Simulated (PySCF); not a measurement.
# InH3 (SMILES [InH3]) at FCI/LANL2DZ (core potential)

What is the energy change on altering one bond length of InH3 at FCI/LANL2DZ (core potential)? 

The results are computed with PySCF 2.14.0.

7 further runs of the same task are left out: 7 set aside as unsound or not needed.

### 1 Starting point

The species is InH3 (4 atoms), meant as a singlet with charge 0. SMILES: `[InH3]`. The shape is that of a PBE0-D4/def2-TZVP optimisation.

Bond lengths: In1–H2 1.724 Å, In1–H3 1.724 Å, In1–H4 1.724 Å. Angles: H2–In1–H3 120.0°, H2–In1–H4 120.0°, H3–In1–H4 120.0°.

### 2 A single-point energy at FCI/LANL2DZ (core potential)

Input file mol.xyz:

```xyz
4

In     0.013900    -0.015100    -0.005100
H      0.415500     1.516000     0.678200
H     -1.095600    -0.107300    -1.321400
H      0.721800    -1.454000     0.628000
```

Input file run.py:

```python
# [InH3]
from pyscf import gto, mcscf
from pyscf import fci

mol = gto.Mole()
mol.atom = 'mol.xyz'
mol.ecp = {'In': 'lanl2dz'}
mol.verbose = 3
mol.basis = 'lanl2dz'
mol.spin = 0
mol.max_memory = 1860
mol.charge = 0
mol.build()

mf = mol.RHF()
mf.conv_tol = 1e-10
mf.kernel()
if not mf.converged:
    mf = mf.newton().run(mf.mo_coeff, mf.mo_occ)

cas = mcscf.CASCI(mf, mf.mo_coeff.shape[-1] - 0, (mol.nelec[0] - 0, mol.nelec[1] - 0))  # full CI above the frozen core
cas.fcisolver = fci.direct_spin0.FCI(mol)  # even spin states alone
cas.kernel()
print('<S^2> = %.4f' % cas.fcisolver.spin_square(cas.ci, cas.ncas, cas.nelecas)[0])
e_tot = cas.e_tot
print(f'total energy: {e_tot:.8f} hartree')
```

Started as:

```bash
$ OMP_NUM_THREADS=1 python run.py
```

Standard output:

```text
converged SCF energy = -3.47752605334493
CASCI E = -3.53520193034533  E(CI) = -6.82929717826108  S^2 = 0.0000000
<S^2> = 0.0000
total energy: -3.53520193 hartree
```

Wall time 2 s (1 thread of Intel Xeon Platinum 8259CL at 2.50GHz (Skylake/Cascade Lake), shared host); peak memory 0.14 GiB.

### 3 The distorted shape

Input file calc.py:

```python
from pyscf import gto, mcscf
from pyscf import fci

mol = gto.M(
    atom='In -0.552419 1.136018 -0.511579; H -0.150819 2.667118 0.171721; H -1.661919 1.043818 -1.827879; H 0.721800 -1.454000 0.628000',
    ecp={'In': 'lanl2dz'},
    max_memory=1860,
    basis='lanl2dz',
    spin=0,
    verbose=3,
)

mf = mol.RHF()
mf.conv_tol = 1e-10
mf.kernel()
if not mf.converged:
    mf = mf.newton().run(mf.mo_coeff, mf.mo_occ)

cas = mcscf.CASCI(mf, mf.mo_coeff.shape[-1] - 0, (mol.nelec[0] - 0, mol.nelec[1] - 0))  # full CI above the frozen core
cas.fcisolver = fci.direct_spin0.FCI(mol)  # even spin states alone
cas.kernel()
print('<S^2> = %.4f' % cas.fcisolver.spin_square(cas.ci, cas.ncas, cas.nelecas)[0])
e_final = cas.e_tot
print('E = %.10f Eh' % e_final)
```

Started as:

```bash
$ OMP_NUM_THREADS=1 python calc.py
```

Standard output:

```text
converged SCF energy = -3.35375202002963
CASCI E = -3.45397830026329  E(CI) = -6.23418431142455  S^2 = 0.0000000
<S^2> = 0.0000
E = -3.4539783003 Eh
```

Wall time 2.2 s (1 thread of Intel Xeon Platinum 8259CL at 2.50GHz (Skylake/Cascade Lake), shared host); peak memory 0.15 GiB.

### 4 Outcome

Level: FCI/LANL2DZ (core potential).

| quantity | value |
| --- | --- |
| first shape: total energy | -3.53520 Eh |
| first shape: dipole moment (Hartree–Fock density) | 0.00 D |
| first shape: HOMO energy (Hartree–Fock orbitals) | -11.13 eV |
| first shape: LUMO energy (Hartree–Fock orbitals) | 0.52 eV |
| first shape: HOMO–LUMO gap (Hartree–Fock orbitals) | 11.65 eV |
| first shape: correlation energy | -57.7 mEh |
| distorted shape: total energy | -3.45398 Eh |
| distorted shape: dipole moment (Hartree–Fock density) | 2.40 D |
| distorted shape: HOMO energy (Hartree–Fock orbitals) | -7.99 eV |
| distorted shape: LUMO energy (Hartree–Fock orbitals) | 0.04 eV |
| distorted shape: HOMO–LUMO gap (Hartree–Fock orbitals) | 8.03 eV |
| distorted shape: correlation energy | -100.2 mEh |
| energy change with the In1–H4 bond stretched from 1.724 to 3.103 Å | 2.210 eV |

**Reading.** With the In1–H4 bond stretched from 1.724 to 3.103 Å the energy rises by 2.21 eV (51 kcal/mol). The first shape isn't relaxed at this level, so the change isn't measured from a minimum.
